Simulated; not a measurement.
# RbW2: a trial structure relaxed, part 2 of 2

Where does RbW2 go from the start given, MoSi2 (C11b) type (I4/mmm, No. 139)?

DFT PBE, scalar-relativistic, plane waves, PAW. The steps go on from the part before.

### 4 The relaxation

input.yaml

```yaml
crystal:
  lattice:
    - [-1.6476289905, 1.6476289905, 7.3775989964]
    - [1.6476289905, -1.6476289905, 7.3775989964]
    - [1.6476289905, 1.6476289905, -7.3775989964]
  atoms:
    - { symbol: Rb, position: [0.0, 0.0, 0.0] }
    - { symbol: W, position: [0.7129702643, 0.7129702643, 0.0] }
    - { symbol: W, position: [0.2870297357, 0.2870297357, 0.0] }
basis:
  ecutwfc: 420
kpoints:
  mp_grid: { grid: [20, 20, 20] }
hamiltonian:
  xc: pbe
scf:
  occupations: { method: gaussian, width: 0.1 }
output:
  forces: true
  stress: true
  eigenvalues: true
relax:
  adjacent_minimum: "off"
  f_tol: 0.01
  max_steps: 80
  cell: { stress_tol: 0.05 }
```

Run with:

```console
$ dft run input.yaml --threads 1 --pin off --max-ram 2560MiB --backend cpu --events-out ev --progress --plain --runs-dir out
```

The log of the run:

```text
Warning: RAYON_NUM_THREADS=1 ignored (pool sized by the plan → 1); use --threads N
basis.fft_grid_basis auto: the FFT boxes are laid along the combinations [[1, 0, 1], [0, 1, 1], [0, 0, 1]] of the cell's own vectors, 3.295, 3.295 and 7.737 Å long. The dense box has 24×24×54 points. Along the cell's own vectors, as sized, it would have 54×54×54, 5.06 times as many. Of the 16 symmetry operations that the crystal satisfies within crystal.symmetry.tolerance (time reversal apart; of a slab, those that keep its plane) the dense box along the cell's own vectors carries 16, and the one as laid loses 12 of those. basis.fft_grid_basis: typed keeps the cell's own vectors: state it where this run's energies or levels are differenced outside the engine with another run's, or held beside a run that keeps those vectors.
Engine: dft, aarch64-unknown-linux-gnu
Pseudopotentials: kind: paw
Pseudopotential: Rb, paw, valence charge 9, recommended cutoff 420 eV (normal), Rb.paw
Pseudopotential: W, paw, valence charge 14, recommended cutoff 420 eV (normal), W.paw
Functional definition: PBE
  parameter kappa = 0.804
  parameter beta = 0.06672455060314922
  exchange = pbe_x(kappa = kappa, mu = beta*pi^2/3)
  correlation = pbe_c(beta = beta)
Crystal: 3 atoms, lattice volume = 80.111 Å³
Basis set: ecut = 420 eV, 1573 PW (Γ), FFT grids on a1+a3, a2+a3, a3, exchange–correlation on 48×48×108 points (8 copies of the dense FFT grid, shifted against one another)
Bands: 23, of which v1, the nominal top of the filled ones, is band 19 counted from 1 (18 counted from 0)
Symmetry: 16 space group operations
Space group: I4/mmm (ITA 139), of the structure as read, at distance tolerance 4.3e-5 Å
k-points: 641 of 8000
Non-local potential: Rb, projectors of the file, l = 0: 3, l = 1: 2, l = 2: 2
Non-local potential: W, projectors of the file, l = 0: 3, l = 1: 2, l = 2: 2, l = 3: 1
PAW form: soft (Blöchl's): semilocal exchange-correlation on the pseudo side does not see the compensation charge
PAW one-centre angular grid: Rb, 110 points (default); XC on 64 Gauss nodes
PAW one-centre angular grid: W, 590 points (default); XC on 64 Gauss nodes
Initial density: superposition of atomic densities (neutral atoms: chi_scale 0, normalization atom), corrected by the library's trained network
Initial wavefunctions: pseudopotential atomic-orbital guess
Functional: x = pbe(κ = 0.804, μ = 0.2195149727645171), c = pbe(β = 0.06672455060314922)
SCF iter   1: F=—  HF=-24033.138178 eV  |F-HF|=—  |Δ(HF+E_count)|=         —  Δρ=7.47e-3  dr2=2.49e-2  ethr=1.77e-3  ⟨swp⟩=5.7  Hψ=73430  notcnv=0
preconditioner: auto → Kerker (q_TF=auto, 2.399 Å⁻¹)  [metal: Δε(μ)=0.001 eV  Ē_g=7.174 eV  σ=0.100 eV  W_gap=0.00  n_scr=20 (ndim 8)  ℏωp=18.1 eV  f_vac=0.000  D(μ)=2.85/eV (n_scr^D=20)]
SCF iter   2: F=—  HF=-24033.139266 eV  |F-HF|=—  |Δ(HF+E_count)|=   1.09e-3  Δρ=4.47e-3  dr2=1.12e-2  ethr=6.74e-5  ⟨swp⟩=1.0  Hψ=19903  notcnv=0
SCF iter   3: F=—  HF=-24033.140150 eV  |F-HF|=—  |Δ(HF+E_count)|=   8.84e-4  Δρ=5.45e-4  dr2=2.69e-4  ethr=3.03e-5  ⟨swp⟩=2.2  Hψ=17669  notcnv=0
SCF iter   4: F=—  HF=-24033.140183 eV  |F-HF|=—  |Δ(HF+E_count)|=   3.23e-5  Δρ=1.72e-4  dr2=5.92e-5  ethr=7.28e-7  ⟨swp⟩=2.2  Hψ=20013  notcnv=0
SCF iter   5: F=—  HF=-24033.140180 eV  |F-HF|=—  |Δ(HF+E_count)|=   2.50e-6  Δρ=5.14e-5  dr2=8.44e-6  ethr=1.60e-7  ⟨swp⟩=1.6  Hψ=15480  notcnv=0
SCF iter   6: F=—  HF=-24033.140180 eV  |F-HF|=—  |Δ(HF+E_count)|=   5.32e-7  Δρ=1.83e-5  dr2=1.39e-6  ethr=2.28e-8  ⟨swp⟩=1.5  Hψ=15132  notcnv=0
SCF iter   7: F=-24033.140179 eV  HF=-24033.140179 eV  |F-HF|=2.91e-8  |Δ(HF+E_count)|=   1.20e-7  Δρ=5.75e-6  dr2=7.01e-8  ethr=2.70e-10  ⟨swp⟩=4.2  Hψ=60993  notcnv=0
the search or the solves at the SCF's close seem to have found levels that the self-consistency loop had missed (the run counts 7). By its estimate they hold under 1e-12 electrons; where the run keeps them, the occupations were computed again with them
SCF 1 converged in 7 iterations: F = -24033.140179 eV  dr2 = 7.01e-8
relax step   1: F+E_penalty+E_count = -24033.14017937 eV  Δ(F+E_penalty+E_count) = +0.000e0 eV  max|allowed force component| = 1.726e-2 eV/Å  Δτ_max = 0.0000 Å  P = +0.065 GPa  Ω = 80.111 Å³  (7 SCF iters, dr2 threshold 1.00e-7 eV, accepted)
Crystal: 3 atoms, lattice volume = 80.181 Å³
Basis set: ecut = 420 eV, 1557 PW (Γ), FFT grids on a1+a3, a2+a3, a3, exchange–correlation on 48×48×108 points (8 copies of the dense FFT grid, shifted against one another)
Initial density: handed on by an earlier stage of this run
Initial wavefunctions: those handed on with the density
iter 1 solved again at ethr=1.68e-6 eV; its pass at ethr=3.10e-3 eV (dr2=6.21e-4 eV) is discarded
SCF iter   1: F=—  HF=-24033.141081 eV  |F-HF|=—  |Δ(HF+E_count)|=         —  Δρ=7.50e-4  dr2=4.19e-4  ethr=1.68e-6  ⟨swp⟩=2.8  Hψ=89805  notcnv=0
preconditioner: auto → Kerker (q_TF=auto, 2.398 Å⁻¹)  [metal: Δε(μ)=0.001 eV  Ē_g=7.182 eV  σ=0.100 eV  W_gap=0.00  n_scr=20 (ndim 8)  ℏωp=18.1 eV  f_vac=0.000  D(μ)=2.89/eV (n_scr^D=22)]
SCF iter   2: F=—  HF=-24033.141035 eV  |F-HF|=—  |Δ(HF+E_count)|=   4.66e-5  Δρ=4.41e-4  dr2=1.82e-4  ethr=1.13e-6  ⟨swp⟩=1.0  Hψ=14743  notcnv=0
SCF iter   3: F=—  HF=-24033.141005 eV  |F-HF|=—  |Δ(HF+E_count)|=   2.99e-5  Δρ=5.21e-5  dr2=9.13e-6  ethr=4.93e-7  ⟨swp⟩=1.4  Hψ=15065  notcnv=0
SCF iter   4: F=—  HF=-24033.141004 eV  |F-HF|=—  |Δ(HF+E_count)|=   9.44e-7  Δρ=1.80e-5  dr2=5.02e-7  ethr=2.47e-8  ⟨swp⟩=2.0  Hψ=17124  notcnv=0
iter 5 did not close the SCF: its close was put off for the readings that it lacked (scf_convergence_deferred on its scf_iter line)
SCF iter   5: F=-24033.141004 eV  HF=-24033.141004 eV  |F-HF|=1.15e-9  |Δ(HF+E_count)|=   1.07e-8  Δρ=6.38e-6  dr2=5.75e-8  ethr=1.36e-9  ⟨swp⟩=2.2  Hψ=19135  notcnv=0
SCF iter   6: F=-24033.141004 eV  HF=-24033.141004 eV  |F-HF|=5.93e-10  |Δ(HF+E_count)|=   9.82e-9  Δρ=2.06e-6  dr2=6.00e-9  ethr=1.55e-10  ⟨swp⟩=2.4  Hψ=49152  notcnv=0
the search or the solves at the SCF's close seem to have found levels that the self-consistency loop had missed (the run counts 6). By its estimate they hold under 1e-12 electrons; where the run keeps them, the occupations were computed again with them
SCF 2 converged in 6 iterations: F = -24033.141004 eV  dr2 = 6.00e-9
relax step   2: F+E_penalty+E_count = -24033.14100380 eV  Δ(F+E_penalty+E_count) = -8.244e-4 eV  max|allowed force component| = 7.264e-2 eV/Å  Δτ_max = 0.0039 Å  P = +0.032 GPa  Ω = 80.181 Å³  energy of the carried Pulay correction = -1.160e-5 eV  (6 SCF iters, dr2 threshold 3.00e-7 eV, accepted)
Crystal: 3 atoms, lattice volume = 80.733 Å³
Basis set: ecut = 420 eV, 1565 PW (Γ), FFT grids on a1+a3, a2+a3, a3, exchange–correlation on 48×48×108 points (8 copies of the dense FFT grid, shifted against one another)
iter 1 solved again at ethr=4.56e-7 eV; its pass at ethr=3.10e-3 eV (dr2=1.69e-4 eV) is discarded
SCF iter   1: F=—  HF=-24033.141198 eV  |F-HF|=—  |Δ(HF+E_count)|=         —  Δρ=6.00e-4  dr2=1.69e-4  ethr=4.56e-7  ⟨swp⟩=3.0  Hψ=88956  notcnv=0
preconditioner: auto → Kerker (q_TF=auto, 2.396 Å⁻¹)  [metal: Δε(μ)=0.002 eV  Ē_g=7.187 eV  σ=0.100 eV  W_gap=0.01  n_scr=20 (ndim 8)  ℏωp=18.0 eV  f_vac=0.000  D(μ)=2.83/eV (n_scr^D=20)]
SCF iter   2: F=—  HF=-24033.141169 eV  |F-HF|=—  |Δ(HF+E_count)|=   2.88e-5  Δρ=3.27e-4  dr2=6.51e-5  ethr=4.55e-7  ⟨swp⟩=1.0  Hψ=14743  notcnv=0
SCF iter   3: F=—  HF=-24033.141156 eV  |F-HF|=—  |Δ(HF+E_count)|=   1.37e-5  Δρ=4.57e-5  dr2=7.11e-6  ethr=1.76e-7  ⟨swp⟩=2.1  Hψ=18507  notcnv=0
SCF iter   4: F=—  HF=-24033.141154 eV  |F-HF|=—  |Δ(HF+E_count)|=   1.61e-6  Δρ=1.62e-5  dr2=4.81e-7  ethr=1.92e-8  ⟨swp⟩=2.1  Hψ=16654  notcnv=0
iter 5 did not close the SCF: its close was put off for the readings that it lacked (scf_convergence_deferred on its scf_iter line)
SCF iter   5: F=-24033.141154 eV  HF=-24033.141154 eV  |F-HF|=6.15e-9  |Δ(HF+E_count)|=   4.45e-8  Δρ=4.66e-6  dr2=2.41e-8  ethr=1.30e-9  ⟨swp⟩=2.2  Hψ=17854  notcnv=0
SCF iter   6: F=-24033.141154 eV  HF=-24033.141154 eV  |F-HF|=7.17e-10  |Δ(HF+E_count)|=   9.30e-9  Δρ=1.24e-6  dr2=3.15e-9  ethr=6.52e-11  ⟨swp⟩=2.2  Hψ=46302  notcnv=0
the search or the solves at the SCF's close seem to have found levels that the self-consistency loop had missed (the run counts 1). By its estimate they hold under 1e-12 electrons; where the run keeps them, the occupations were computed again with them
SCF 3 converged in 6 iterations: F = -24033.141154 eV  dr2 = 3.15e-9
relax step   3: F+E_penalty+E_count = -24033.14115400 eV  Δ(F+E_penalty+E_count) = -1.502e-4 eV  max|allowed force component| = 4.385e-2 eV/Å  Δτ_max = 0.0072 Å  P = -0.005 GPa  Ω = 80.733 Å³  energy of the carried Pulay correction = -1.031e-4 eV  (6 SCF iters, dr2 threshold 3.00e-7 eV, accepted)
Crystal: 3 atoms, lattice volume = 80.523 Å³
iter 1 solved again at ethr=7.73e-8 eV; its pass at ethr=3.10e-3 eV (dr2=2.86e-5 eV) is discarded
SCF iter   1: F=—  HF=-24033.141357 eV  |F-HF|=—  |Δ(HF+E_count)|=         —  Δρ=2.17e-4  dr2=2.09e-5  ethr=7.73e-8  ⟨swp⟩=3.0  Hψ=88474  notcnv=0
preconditioner: auto → Kerker (q_TF=auto, 2.397 Å⁻¹)  [metal: Δε(μ)=0.001 eV  Ē_g=7.187 eV  σ=0.100 eV  W_gap=0.01  n_scr=20 (ndim 8)  ℏωp=18.0 eV  f_vac=0.000  D(μ)=2.84/eV (n_scr^D=20)]
SCF iter   2: F=—  HF=-24033.141351 eV  |F-HF|=—  |Δ(HF+E_count)|=   5.68e-6  Δρ=1.19e-4  dr2=7.90e-6  ethr=5.65e-8  ⟨swp⟩=1.0  Hψ=14743  notcnv=0
SCF iter   3: F=—  HF=-24033.141350 eV  |F-HF|=—  |Δ(HF+E_count)|=   1.40e-6  Δρ=1.65e-5  dr2=7.37e-7  ethr=2.13e-8  ⟨swp⟩=2.1  Hψ=19117  notcnv=0
iter 4 did not close the SCF: its close was put off for the readings that it lacked (scf_convergence_deferred on its scf_iter line)
SCF iter   4: F=-24033.141349 eV  HF=-24033.141349 eV  |F-HF|=4.24e-8  |Δ(HF+E_count)|=   1.48e-7  Δρ=5.29e-6  dr2=7.06e-8  ethr=1.99e-9  ⟨swp⟩=2.1  Hψ=16951  notcnv=0
iter 5 did not close the SCF: its close was put off for the readings that it lacked (scf_convergence_deferred on its scf_iter line)
SCF iter   5: F=-24033.141349 eV  HF=-24033.141349 eV  |F-HF|=3.71e-10  |Δ(HF+E_count)|=   8.40e-9  Δρ=1.58e-6  dr2=2.83e-9  ethr=1.91e-10  ⟨swp⟩=2.1  Hψ=17690  notcnv=0
SCF iter   6: F=-24033.141349 eV  HF=-24033.141349 eV  |F-HF|=3.64e-12  |Δ(HF+E_count)|=  8.80e-10  Δρ=4.07e-7  dr2=2.38e-10  ethr=7.64e-12  ⟨swp⟩=2.0  Hψ=40421  notcnv=0
SCF 4 converged in 6 iterations: F = -24033.141349 eV  dr2 = 2.38e-10
relax step   4: F+E_penalty+E_count = -24033.14134935 eV  Δ(F+E_penalty+E_count) = -1.953e-4 eV  max|allowed force component| = 1.276e-3 eV/Å  Δτ_max = 0.0027 Å  P = -0.004 GPa  Ω = 80.523 Å³  energy of the carried Pulay correction = -6.834e-5 eV  (6 SCF iters, dr2 threshold 1.20e-7 eV, accepted)
Initial wavefunctions: pseudopotential atomic-orbital guess (no wavefunctions were taken with the density)
iter 1 solved again at ethr=2.57e-7 eV; its pass at ethr=3.10e-3 eV (dr2=9.52e-5 eV) is discarded
SCF iter   1: F=—  HF=-24033.141377 eV  |F-HF|=—  |Δ(HF+E_count)|=         —  Δρ=6.64e-5  dr2=9.77e-8  ethr=2.57e-7  ⟨swp⟩=3.0  Hψ=109837  notcnv=0
preconditioner: auto → Kerker (q_TF=auto, 2.397 Å⁻¹)  [metal: Δε(μ)=0.001 eV  Ē_g=7.186 eV  σ=0.100 eV  W_gap=0.01  n_scr=20 (ndim 8)  ℏωp=18.0 eV  f_vac=0.000  D(μ)=2.84/eV (n_scr^D=20)]
SCF iter   2: F=—  HF=-24033.141404 eV  |F-HF|=—  |Δ(HF+E_count)|=   2.66e-5  Δρ=3.38e-5  dr2=2.47e-8  ethr=2.64e-10  ⟨swp⟩=2.7  Hψ=28224  notcnv=0
SCF iter   3: F=—  HF=-24033.141413 eV  |F-HF|=—  |Δ(HF+E_count)|=   9.81e-6  Δρ=1.05e-6  dr2=1.14e-10  ethr=6.66e-11  ⟨swp⟩=2.0  Hψ=20873  notcnv=0
iter 4 did not close the SCF: its close was put off for the readings that it lacked (scf_convergence_deferred on its scf_iter line)
SCF iter   4: F=-24033.141413 eV  HF=-24033.141413 eV  |F-HF|=4.37e-11  |Δ(HF+E_count)|=   6.91e-9  Δρ=2.41e-7  dr2=2.62e-11  ethr=1.00e-12  ⟨swp⟩=2.6  Hψ=25616  notcnv=0
iter 5 did not close the SCF: its close was put off for the readings that it lacked (scf_convergence_deferred on its scf_iter line)
SCF iter   5: F=-24033.141413 eV  HF=-24033.141413 eV  |F-HF|=1.09e-11  |Δ(HF+E_count)|=  4.73e-11  Δρ=4.76e-8  dr2=2.93e-12  ethr=1.00e-12  ⟨swp⟩=1.0  Hψ=14743  notcnv=0
iter 6 did not close the SCF: its close was put off for the readings that it lacked (scf_convergence_deferred on its scf_iter line)
SCF iter   6: F=-24033.141413 eV  HF=-24033.141413 eV  |F-HF|=7.28e-12  |Δ(HF+E_count)|=  1.46e-11  Δρ=1.79e-8  dr2=4.39e-13  ethr=1.00e-12  ⟨swp⟩=1.0  Hψ=14743  notcnv=0
iter 7 did not close the SCF: its close was put off for the readings that it lacked (scf_convergence_deferred on its scf_iter line)
SCF iter   7: F=-24033.141413 eV  HF=-24033.141413 eV  |F-HF|=1.46e-11  |Δ(HF+E_count)|=  2.18e-11  Δρ=7.93e-9  dr2=1.77e-13  ethr=1.00e-12  ⟨swp⟩=1.0  Hψ=14743  notcnv=0
SCF iter   8: F=-24033.141413 eV  HF=-24033.141413 eV  |F-HF|=0.00e0  |Δ(HF+E_count)|=  1.09e-11  Δρ=5.28e-9  dr2=5.00e-14  ethr=1.00e-12  ⟨swp⟩=3.0  Hψ=49315  notcnv=0
SCF 5 converged in 8 iterations: F = -24033.141413 eV  dr2 = 5.00e-14
relax step   5: F+E_penalty+E_count = -24033.14141338 eV  Δ(F+E_penalty+E_count) = -6.403e-5 eV  max|allowed force component| = 1.306e-3 eV/Å  Δτ_max = 0.0000 Å  P = -0.004 GPa  Ω = 80.523 Å³  stress off target by 4.01e-3 GPa  SCF on the basis re-selected at this cell (its energy is not comparable with the rows above)  (8 SCF iters)
basis re-selected at this cell: Δ(F+E_penalty+E_count) = -6.403e-5 eV, ΔP = +0.000 GPa vs the last step (what re-selecting the basis moved, of the pressure what is left beyond the Pulay correction that the steps carried, after the strain that the cell walked since its last selection, with what the two solves' SCF thresholds leave and, on support functions, any second-order correction that the steps lacked; it is no measure of the basis error at this ecutwfc). This SCF's stress stands 4.01e-3 GPa from its target on what of the cell is left free (relax.cell.stress_tol is 5.00e-2 GPa) and its largest allowed force component is 1.31e-3 eV/Å (relax.f_tol is 1.00e-2 eV/Å): within both
SCF converged after 8 iterations
Free energy (F): -24033.141413 eV
Harris-Foulkes:  -24033.141413 eV  (|F-HF|=0.00e0)
Internal energy: -24033.127191 eV  (E = F + TS)
E sigma→0 (E₀):  -24033.134302 eV
Entropy (-TS):   -0.014223 eV (-4.741 meV/atom)
Fermi energy:    11.636370 eV
--- Per-component energies (eV) ---
  E_band       = -483.771082
  E_kinetic    = 1087.226401
  E_local      = -3713.846202  (includes V_loc(G=0)·N_el)
  E_nonlocal   = 180.113068
  E_hartree    = 1429.628213
  E_xc         = -660.344010
  E_vxc        = -609.198358  (∫ρ·V_xc dr)
  E_paw        = -19743.680565  (= ΣΔE_a)
  E_vpaw       = -287.322287  (= ΣTr[D̂ρ^β])
  E_aug_tail   = -0.000119  (compensation charges beyond the density's cutoff)
  E_ewald      = -2612.223978
  E_smearing   = -0.014223  (= −TS)
  E_closure    = 0.000000  (closes the sum)
  Σ components = -24033.141413   (vs F -24033.141413, Δ=0.00e0)
--- Forces (eV/Å), atoms counted from 1 ---
  atom   1  Rb     0.00000000     0.00000000    -0.00000000
  atom   2  W      0.00000000     0.00000000     0.00130614
  atom   3  W      0.00000000     0.00000000    -0.00130614
  max |Σ_I F_I| component: 1.73e-18 eV/Å
--- Stress (GPa, compression-positive) ---
       -0.004006      -0.000000       0.000000
       -0.000000      -0.004006       0.000000
        0.000000       0.000000      -0.003656
  P = ⅓ Tr σ = -0.0039 GPa (-0.039 kbar)
--- Band table (eV; the first three rows and the last of 641) ---
  k-point 0: bands = ["-62.1924", "-61.9424", "-26.7872", "-26.7872", "-26.4854", "-26.2160", "-25.7714", "-25.7714", "-16.9405", "-0.9638", "-0.2269", "-0.2269", "4.6977", "6.8192", "8.8171", "9.9753", "10.0735", "11.2675", "11.9707", "11.9707", "12.7787", "12.7787", "13.3793"]
  k-point 1: bands = ["-62.1891", "-61.9452", "-26.7949", "-26.7792", "-26.4961", "-26.2008", "-25.7900", "-25.7703", "-16.9302", "-0.9495", "-0.2816", "-0.2693", "4.8032", "6.8980", "8.7844", "9.8953", "10.0808", "11.2285", "11.9580", "12.0405", "12.4499", "12.7915", "13.6827"]
  k-point 2: bands = ["-62.1796", "-61.9535", "-26.8171", "-26.7550", "-26.5285", "-26.1577", "-25.8426", "-25.7671", "-16.9003", "-0.9079", "-0.4323", "-0.3897", "5.1129", "7.1314", "8.7124", "9.5536", "10.2838", "11.1336", "11.9205", "11.9851", "12.1656", "13.0033", "14.2748"]
  k-point 640: bands = ["-62.1924", "-61.9424", "-26.7872", "-26.7872", "-26.4854", "-26.2161", "-25.7714", "-25.7714", "-16.9404", "-0.9849", "-0.2268", "-0.2268", "4.8943", "6.8179", "8.5005", "9.7033", "10.0736", "11.4052", "11.9828", "11.9828", "12.7346", "12.7346", "13.5030"]
--- Relaxed structure (4 steps of the walk, 4 accepted, 1 SCFs on fresh bases) ---
  F+E_penalty+E_count = -24033.14141338 eV   max|allowed force component| = 1.306e-3 eV/Å   (the final SCF, on the basis selected at the relaxed cell)
  cell:  # Å, volume = 80.5230 Å³
    - [-1.6441754321299664, 1.6441754321299664, 7.446699223702689]
    - [1.6441754321299664, -1.6441754321299664, 7.446699223702689]
    - [1.6441754321299664, 1.6441754321299664, -7.446699223702689]
  atoms:
    - { symbol: Rb, position: [1.9594489987226754e-20, 1.9594489987226673e-20, -7.564430367625556e-35] }
    - { symbol: W, position: [0.7130078613309029, 0.7130078613309029, 4.393664976305208e-35] }
    - { symbol: W, position: [0.2869921386690971, 0.2869921386690971, 3.483994975503668e-35] }
```

Run time: 4.2 min. Hardware: 1 thread of Arm Neoverse V2, shared host; peak memory 1.1 GiB.

Step by step:

| step | E - E(step 1) (eV/cell) | largest force component (eV/Å) | pressure (GPa) | volume (Å³) |
| --- | --- | --- | --- | --- |
| 1 | 0.0000 | 0.0173 | 0.06 | 80.11 |
| 2 | -0.0008 | 0.0726 | 0.03 | 80.18 |
| 3 | -0.0010 | 0.0439 | 0.00 | 80.73 |
| 4 | -0.0012 | 0.0013 | 0.00 | 80.52 |
| 5 | -0.0012 | 0.0013 | 0.00 | 80.52 |

Step 1 is the start. Step 5 repeats the geometry before it on a plane-wave basis chosen anew for that cell, so its energy need not be comparable with the rows above.

Lengths and angles in the start's conventional setting:

|  | before | after | change |
| --- | --- | --- | --- |
| a (Å) | 3.295 | 3.288 | -0.2 % |
| b (Å) | 3.295 | 3.288 | -0.2 % |
| c (Å) | 14.755 | 14.893 | +0.9 % |
| volume (Å³/atom) | 26.70 | 26.84 | +0.5 % |
| shortest distance (Å) | 2.574 | 2.573 | 0.0 % |
| space group (0.01 Å) | I4/mmm | I4/mmm | same |

Forces and stress were held to the start's 16 operations: a distortion of lower symmetry was not tested.

### 5 Changing settings: mixing.algorithm broyden, mixing.beta 0.1, mixing.ndim 4, accuracy low, ecutwfc left out

input.yaml

```yaml
crystal:
  lattice:
    - [-1.6441754321, 1.6441754321, 7.4466992237]
    - [1.6441754321, -1.6441754321, 7.4466992237]
    - [1.6441754321, 1.6441754321, -7.4466992237]
  atoms:
    - { symbol: Rb, position: [0.0, 0.0, 0.0] }
    - { symbol: W, position: [0.7130078613, 0.7130078613, 0.0] }
    - { symbol: W, position: [0.2869921387, 0.2869921387, 0.0] }
kpoints:
  mp_grid: { grid: [20, 20, 20] }
hamiltonian:
  xc: pbe
scf:
  occupations: { method: gaussian, width: 0.1 }
  mixing: { algorithm: broyden, beta: 0.1, ndim: 4 }
output:
  forces: true
  eigenvalues: true
  stress: true
accuracy: low
```

Run with:

```console
$ dft run input.yaml --threads 1 --pin off --max-ram 2560MiB --backend cpu --events-out ev --progress --plain --runs-dir out
```

The log of the run (excerpt; [...] marks lines left out):

```text
Warning: RAYON_NUM_THREADS=1 ignored (pool sized by the plan → 1); use --threads N
[...]
[... 4 set-up lines as earlier in the session ...]
[...]
Crystal: 3 atoms, lattice volume = 80.523 Å³
Basis set: ecut = 420 eV, 1565 PW (Γ), FFT grids on a1+a3, a2+a3, a3, exchange–correlation on 48×48×108 points (8 copies of the dense FFT grid, shifted against one another)
Bands: 23, of which v1, the nominal top of the filled ones, is band 19 counted from 1 (18 counted from 0)
[... 2 set-up lines as earlier in the session ...]
k-points: 641 of 8000
[...]
SCF converged after 14 iterations
Stability not checked: this state was not tested for a lower state beside it, because the mixer in use, unlike msr1, does not test its closes by its own steps (another_mixer; see scf.mixing.algorithm and scf.lower_state_search)
Free energy (F): -24033.141413 eV
[...]
E sigma→0 (E₀):  -24033.134302 eV
Entropy (-TS):   -0.014223 eV (-4.741 meV/atom)
Fermi energy:    11.636359 eV
[...]
--- Forces (eV/Å), atoms counted from 1 ---
  atom   1  Rb    -0.00000000     0.00000000    -0.00000000
  atom   2  W      0.00000000     0.00000000     0.00129632
  atom   3  W      0.00000000     0.00000000    -0.00129632
[...]
--- Stress (GPa, compression-positive) ---
       -0.003868       0.000000       0.000000
        0.000000      -0.003868       0.000000
        0.000000       0.000000      -0.003584
  P = ⅓ Tr σ = -0.0038 GPa (-0.038 kbar)
--- Band table (eV; the first three rows and the last of 641) ---
[... band rows left out ...]
[...]
```

Wall time 76 s (1 thread of Arm Neoverse V2, shared host); peak memory 1 GiB.

```csv
run,ending,energy change,pressure (GPa),gap (eV),force (eV/Å),cycles,time
step 4,converged,0,0.0,0.00,0.00,-,4.2 min
variant,converged,0.0 meV/atom,0.0,0.00,0.00,14,76 s
```

The changed input (mixing and accuracy level) leaves the energy the same to the digits printed.

### 6 Results

This closing draws on all 2 parts. Changes of volume or cell count from the first structure of part 1.

Formation energies count from the elements, computed with the same settings in runs not shown here.

```
                          quantity                                                                       value
               cell (conventional)  a = 3.288 Å, b = 3.288 Å, c = 14.893 Å, α = 90.00°, β = 90.00°, γ = 90.00°
                       space group                                                            I4/mmm (No. 139)
                            volume                                                               26.84 Å³/atom
                   gap on the mesh                                                                none (metal)
formation energy from the elements                                                              +1.288 eV/atom
```

The space group stayed I4/mmm, and from the first guess the volume went from 23.49 to 26.84 Å³/atom. The formation energy of +1.29 eV/atom is positive, so the elements lie lower than this structure; another structure of the compound can lie lower. The runs treat W without spin-orbit coupling.
